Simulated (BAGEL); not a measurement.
# BPH5Br (SMILES [PH3+][BH2-]Br): HF/3-21G (density fitting with qzvpp-jkfit)

Aim: the vertical ionisation energy of BPH5Br at HF/3-21G (density fitting with qzvpp-jkfit), from 2 runs. 

Program for the calculation: BAGEL 1.2.2.

5 further runs of the same task are left out: 3 that didn't finish, 2 set aside as unsound or not needed.

## (1) The molecule

BPH5Br has 8 atoms, charge 0, and is taken as a singlet. As SMILES, `[PH3+][BH2-]Br`. The coordinates come from a GFN2-xTB relaxation.

Bond lengths: P1–B2 1.920 Å, B2–Br3 2.002 Å, P1–H4 1.396 Å, P1–H5 1.379 Å, P1–H6 1.379 Å, B2–H7 1.185 Å, B2–H8 1.185 Å. Some angles: P1–B2–Br3 93.3°, P1–B2–H7 110.4°, P1–B2–H8 110.4°, Br3–B2–H7 112.1°, Br3–B2–H8 112.0°, B2–P1–H4 128.0°, B2–P1–H5 114.2°, B2–P1–H6 114.2°, H7–B2–H8 116.2°, H4–P1–H5 98.5°.

## (2) The energy at HF/3-21G (density fitting with qzvpp-jkfit)

The input, input.json:

```json
{ "bagel": [

{
  "title": "molecule",
  "basis": "3-21g",
  "df_basis": "qzvpp-jkfit",
  "angstrom": "true",
  "geometry": [
    { "atom": "P", "xyz": [   -0.552170,    0.571140,   -0.291530 ] },
    { "atom": "B", "xyz": [    0.510210,   -0.968900,    0.139050 ] },
    { "atom": "Br", "xyz": [    1.674030,    0.046830,    1.412150 ] },
    { "atom": "H", "xyz": [   -1.633520,    0.650290,   -1.171600 ] },
    { "atom": "H", "xyz": [    0.174060,    1.643130,   -0.765050 ] },
    { "atom": "H", "xyz": [   -1.133950,    1.179170,    0.800510 ] },
    { "atom": "H", "xyz": [   -0.148120,   -1.784690,    0.690780 ] },
    { "atom": "H", "xyz": [    1.109460,   -1.336970,   -0.814320 ] }
  ]
},
{
  "title": "hf"
},
{
  "title": "print",
  "file": "orbitals.molden",
  "orbitals": "true"
}

]}
```

Command:

```bash
BAGEL_NUM_THREADS=1 BAGEL input.json > input.out
```

Output:

```text
* using 1 threads per process

  ===============================================================
  ===============================================================

  *** Geometry ***

  { "atom" : "P", "xyz" : [     -1.043450,      1.079298,     -0.550912 ] },
  { "atom" : "B", "xyz" : [      0.964157,     -1.830956,      0.262766 ] },
  { "atom" : "Br", "xyz" : [      3.163458,      0.088496,      2.668577 ] },
  { "atom" : "H", "xyz" : [     -3.086905,      1.228870,     -2.214003 ] },
  { "atom" : "H", "xyz" : [      0.328926,      3.105066,     -1.445735 ] },
  { "atom" : "H", "xyz" : [     -2.142855,      2.228308,      1.512745 ] },
  { "atom" : "H", "xyz" : [     -0.279906,     -3.372575,      1.305385 ] },
  { "atom" : "H", "xyz" : [      2.096576,     -2.526507,     -1.538842 ] },

  Number of auxiliary basis functions:      559

  Since a DF basis is specified, we compute 2- and 3-index integrals:
    o Being stored without compression. Storage requirement is 0.013 GB

  Number of basis functions:       54
  Number of electrons      :       60

    * METHOD: MOLECULE                             0.20

  *** RHF ***

  === Nuclear Repulsion ===
   227.0702740287

      * DIIS with orbital gradients will be used.

  === RHF iteration (3-21g) ===
      0      -2926.40844619          0.00940159           0.06
      1      -2926.45162819          0.00228593           0.05
      2      -2926.45424534          0.00060231           0.05
      3      -2926.45449872          0.00012262           0.05
      4      -2926.45450953          0.00003431           0.05
      5      -2926.45451042          0.00000839           0.05
      6      -2926.45451050          0.00000213           0.05
      7      -2926.45451050          0.00000037           0.05
      8      -2926.45451050          0.00000008           0.05
      9      -2926.45451050          0.00000002           0.05
     10      -2926.45451050          0.00000001           0.05
    * SCF iteration converged.

    * Permanent dipole moment:
           (    1.585661,    -1.017128,     1.022420) a.u.

    * METHOD: HF                                   0.73

    * METHOD: PRINT                                0.01

  ===============================================================
```

Run time: 1.1 s. Hardware: 1 thread of Arm Neoverse V2, shared host; peak memory 0.099 GiB.

## (3) The doublet cation, same level

The input, job.json:

```json
{ "bagel": [

{
  "title": "molecule",
  "basis": "3-21g",
  "df_basis": "qzvpp-jkfit",
  "angstrom": true,
  "geometry": [
    { "atom": "P", "xyz": [   -0.552170,    0.571140,   -0.291530 ] },
    { "atom": "B", "xyz": [    0.510210,   -0.968900,    0.139050 ] },
    { "atom": "Br", "xyz": [    1.674030,    0.046830,    1.412150 ] },
    { "atom": "H", "xyz": [   -1.633520,    0.650290,   -1.171600 ] },
    { "atom": "H", "xyz": [    0.174060,    1.643130,   -0.765050 ] },
    { "atom": "H", "xyz": [   -1.133950,    1.179170,    0.800510 ] },
    { "atom": "H", "xyz": [   -0.148120,   -1.784690,    0.690780 ] },
    { "atom": "H", "xyz": [    1.109460,   -1.336970,   -0.814320 ] }
  ]
},
{ "title": "uhf", "charge": 1, "nopen": 1 },
{ "title": "print", "file": "orbitals.molden", "orbitals": true }

]}
```

Command:

```bash
BAGEL_NUM_THREADS=1 BAGEL job.json > job.out
```

Output:

```text
* using 1 threads per process

  ===============================================================
  ===============================================================

  *** Geometry ***

  { "atom" : "P", "xyz" : [     -1.043450,      1.079298,     -0.550912 ] },
  { "atom" : "B", "xyz" : [      0.964157,     -1.830956,      0.262766 ] },
  { "atom" : "Br", "xyz" : [      3.163458,      0.088496,      2.668577 ] },
  { "atom" : "H", "xyz" : [     -3.086905,      1.228870,     -2.214003 ] },
  { "atom" : "H", "xyz" : [      0.328926,      3.105066,     -1.445735 ] },
  { "atom" : "H", "xyz" : [     -2.142855,      2.228308,      1.512745 ] },
  { "atom" : "H", "xyz" : [     -0.279906,     -3.372575,      1.305385 ] },
  { "atom" : "H", "xyz" : [      2.096576,     -2.526507,     -1.538842 ] },

  Number of auxiliary basis functions:      559

  Since a DF basis is specified, we compute 2- and 3-index integrals:
    o Being stored without compression. Storage requirement is 0.013 GB

  Number of basis functions:       54
  Number of electrons      :       60

    * METHOD: MOLECULE                             0.20

  *** Open-shell HF ***

  === Nuclear Repulsion ===
   227.0702740287

      * DIIS with orbital gradients will be used.

  === UHF iteration (3-21g) ===
      0      -2926.02957203          0.02172079           0.10
      1      -2926.10515077          0.00954481           0.10
      2      -2926.12044026          0.00389899           0.10
      3      -2926.12543434          0.00251406           0.10
      4      -2926.12903932          0.00081414           0.10
      5      -2926.12947091          0.00031733           0.10
      6      -2926.12955632          0.00021944           0.10
      7      -2926.12960680          0.00015848           0.10
      8      -2926.12965474          0.00005770           0.10
      9      -2926.12966014          0.00001120           0.10
     10      -2926.12966087          0.00000450           0.10
     11      -2926.12966109          0.00000217           0.10
     12      -2926.12966121          0.00000157           0.10
     13      -2926.12966126          0.00000127           0.10
     14      -2926.12966128          0.00000109           0.10
     15      -2926.12966128          0.00000104           0.10
     16      -2926.12966128          0.00000105           0.10
     17      -2926.12966128          0.00000104           0.10
     18      -2926.12966127          0.00000099           0.10
     19      -2926.12966124          0.00000066           0.10
     20      -2926.12966122          0.00000034           0.10
     21      -2926.12966122          0.00000022           0.10
     22      -2926.12966122          0.00000012           0.10
     23      -2926.12966122          0.00000008           0.10
     24      -2926.12966122          0.00000005           0.10
     25      -2926.12966122          0.00000003           0.10
     26      -2926.12966122          0.00000001           0.10
     27      -2926.12966122          0.00000001           0.10
    * SCF iteration converged.

    * S^2 (UHF) is 0.7537

    * Permanent dipole moment:
           (    1.217848,    -0.743264,     0.796077) a.u.

    * METHOD: UHF                                  2.91

    * METHOD: PRINT                                0.01

  ===============================================================
```

It took 3.3 s on 1 thread of Arm Neoverse V2, shared host; peak memory 0.099 GiB.

## (4) What came out

Level: HF/3-21G (density fitting with qzvpp-jkfit).

| quantity | value |
| --- | --- |
| singlet BPH5Br: total energy | -2926.45451 Eh |
| singlet BPH5Br: dipole moment | 5.45 D |
| singlet BPH5Br: HOMO energy | -9.85 eV |
| singlet BPH5Br: LUMO energy | 4.07 eV |
| singlet BPH5Br: HOMO–LUMO gap | 13.92 eV |
| doublet cation: total energy | -2926.12966 Eh |
| doublet cation: ⟨S²⟩ | 0.754 |
| vertical ionisation energy (to the doublet cation) | 8.840 eV |

**Reading.** The vertical ionisation energy comes to 8.84 eV (204 kcal/mol). −ε(HOMO) before ionisation, 9.85 eV, is 1.01 eV above this ionisation energy.
